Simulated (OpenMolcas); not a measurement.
# S, step by step

We compute a series of 9 runs (ROHF/cc-pVTZ, CASSCF(6,4)/cc-pVTZ, CASPT2(6,4)/cc-pVTZ, CASPT2[IPEA 0](6,4)/cc-pVTZ, SC-NEVPT2(6,4)/cc-pVTZ, PC-NEVPT2(6,4)/cc-pVTZ, MC-PDFT[tPBE](6,4)/cc-pVTZ, MC-PDFT[ftPBE](6,4)/cc-pVTZ, and more) of S. 

The calculation is run with OpenMolcas 26.06.

### Step 1. The energy at ROHF/cc-pVTZ (run 1)

Contents of step1.input:

```
* S Hartree-Fock
>>> EXPORT MOLCAS_PRINT=2

&GATEWAY
  BASLIB
  $CurrDir
  COORD
  1
  angstrom
  S        0.000000       0.000000       0.000000
  BASIS
  cc-pVTZ
  GROUP
  NoSym

&SEWARD

&SCF
  UHF
  SPIN
  3
  PRORBITALS
  1 1

&RASSCF
  FILEORB
  $Project.UnaOrb
  SPIN
  3
  NACTEL
  2 0 0
  INACTIVE
  7
  RAS2
  2
  OUTORBITALS
  Canonical
  ORBLISTING
  Nothing
```

The basis set cc-pVTZ is read from a file made from the Basis Set Exchange's data (not shown).

Launch:

```bash
$ export MOLCAS_MEM=1860
$ pymolcas step1.input > step1.log
```

Log:

```text
--- Start Module: gateway ---
[...]
--- Stop Module: gateway /rc=_RC_ALL_IS_WELL_ ---
[...]
      Basis functions           34
[...]
--- Start Module: scf ---
[...]
       Convergence after  20 Iterations
[...]
::    Total SCF energy                               -397.5092689278
[...]
      Total spin, S                                     1.0038484928
[...]
--- Stop Module: scf /rc=_RC_ALL_IS_WELL_ ---
[...]
--- Start Module: rasscf ---
[...]
      Number of active orbitals                  2
[...]
      Spin quantum number                      1.0
[...]
      Active orbitals                            2
[...]
      Number of CSFs                             1
[...]
      Number of root(s) required                 1
[...]
      Convergence after  7 iterations
[...]
      printout of CI-coefficients larger than  0.05 for root  1
      energy=    -397.503612
      conf/sym  11     Coeff  Weight
             1  uu   1.00000 1.00000
      Natural orbitals and occupation numbers for root  1
      sym 1:   1.000000   1.000000
      ************************************************************************************************************************
      *                                                    Final results                                                     *
[...]
::    RASSCF root number  1 Total energy:   -397.50361236
[...]
      Total electronic charge=   16.000000
      Total            charge=   -0.000000
[...]
      Dipole Moment (debye):
      Origin of the operator (angstrom)=    0.0000    0.0000    0.0000
                   X= -2.6694E-12               Y=  1.1529E-11               Z= -8.0210E-13           Total=  1.1861E-11
      Quadrupole Moment (debye*angstrom):
[...]
--- Stop Module: rasscf /rc=_RC_ALL_IS_WELL_ ---
[...]
```

Wall time 3.6 s (1 thread of Intel Xeon Platinum 8259CL at 2.50GHz (Skylake/Cascade Lake), shared host); peak memory 0.37 GiB.

### Step 2. The S atom: a single-point energy at CASSCF(6,4)/cc-pVTZ (run 2)

Contents of step2.input:

```
* S CASSCF
>>> EXPORT MOLCAS_PRINT=2
&GATEWAY
BasLib=$CurrDir
Coord
1
angstrom
S        0.000000       0.000000       0.000000
Basis=cc-pVTZ
Group=NoSym
&SEWARD
&RASSCF
FileOrb=$CurrDir/step1.RasOrb
Spin=3
Nactel=6 0 0
Inactive=5
Ras2=4
OrbListing=Nothing
OrbAppear=Compact
```

The basis set cc-pVTZ is read from a file made from the Basis Set Exchange's data (not shown).

Run the same way, it converges to -397.50361 Eh (log not shown).

Runs 3 to 8 aren't shown in full; the table further down has their settings and results.

### Step 3. The S atom: the energy at MRCI(6,4)/cc-pVTZ (run 9)

Contents of step9.input:

```
&gateway
 baslib=$CurrDir
 coord
 1
 angstrom
 S        0.000000       0.000000       0.000000
 basis=cc-pVTZ
 group=NoSym

&seward

&rasscf
 fileorb=$CurrDir/step2.RasOrb
 spin=3
 nactel=6 0 0
 inactive=5
 ras2=4
 orblisting=Nothing
 orbappear=Compact

&motra
 lumorb
 frozen=5

&guga
 electrons=6
 spin=3
 inactive=0
 active=4
 ciall=1

&mrci
 sdci
```

The basis set cc-pVTZ is read from a file made from the Basis Set Exchange's data (not shown).

Run the same way, it converges to -397.64600 Eh (log not shown).

### Step 4. All runs side by side

| run | level | active rule | inactive | energy (Eh) | dipole moment (D) of the reference | wall time |
| --- | --- | --- | --- | --- | --- | --- |
| 1 | ROHF/cc-pVTZ | – | – | -397.503612 | 0.00 | 3.6 s |
| 2 | CASSCF(6,4)/cc-pVTZ | full valence | 5 | -397.503612 | 0.00 | 2.3 s |
| 3 | CASPT2(6,4)/cc-pVTZ | full valence | 5 | -397.628258 | 0.00 | 2.4 s |
| 4 | CASPT2[IPEA 0](6,4)/cc-pVTZ | full valence | 5 | -397.637431 | 0.00 | 2.5 s |
| 5 | SC-NEVPT2(6,4)/cc-pVTZ | full valence | 5 | -397.617929 | 0.00 | 2.5 s |
| 6 | PC-NEVPT2(6,4)/cc-pVTZ | full valence | 5 | -397.618444 | 0.00 | 2.5 s |
| 7 | MC-PDFT[tPBE](6,4)/cc-pVTZ | full valence | 5 | -397.931134 | 0.00 | 2.7 s |
| 8 | MC-PDFT[ftPBE](6,4)/cc-pVTZ | full valence | 5 | -398.012994 | 0.00 | 2.7 s |
| 9 | MRCI(6,4)/cc-pVTZ | full valence | 5 | -397.646005 | 0.00 | 2.7 s |

### Step 5. Results

| quantity | value |
| --- | --- |
| S atom, run 9: total energy | -397.64600 Eh |
| S atom, run 9: dipole moment (CASSCF density) | 0.00 D |

**Reading.** Below the ROHF energy at the same shape and in the same basis (cc-pVTZ): CASSCF(6,4) +0.0 mEh; CASPT2(6,4) -124.6 mEh; CASPT2[IPEA 0](6,4) -133.8 mEh; SC-NEVPT2(6,4) -114.3 mEh; PC-NEVPT2(6,4) -114.8 mEh; MRCI(6,4) -142.4 mEh. Active-space methods hold only the correlation inside their space unless a perturbation or CI step follows. All runs together took 24 s, the longest 3.6 s.
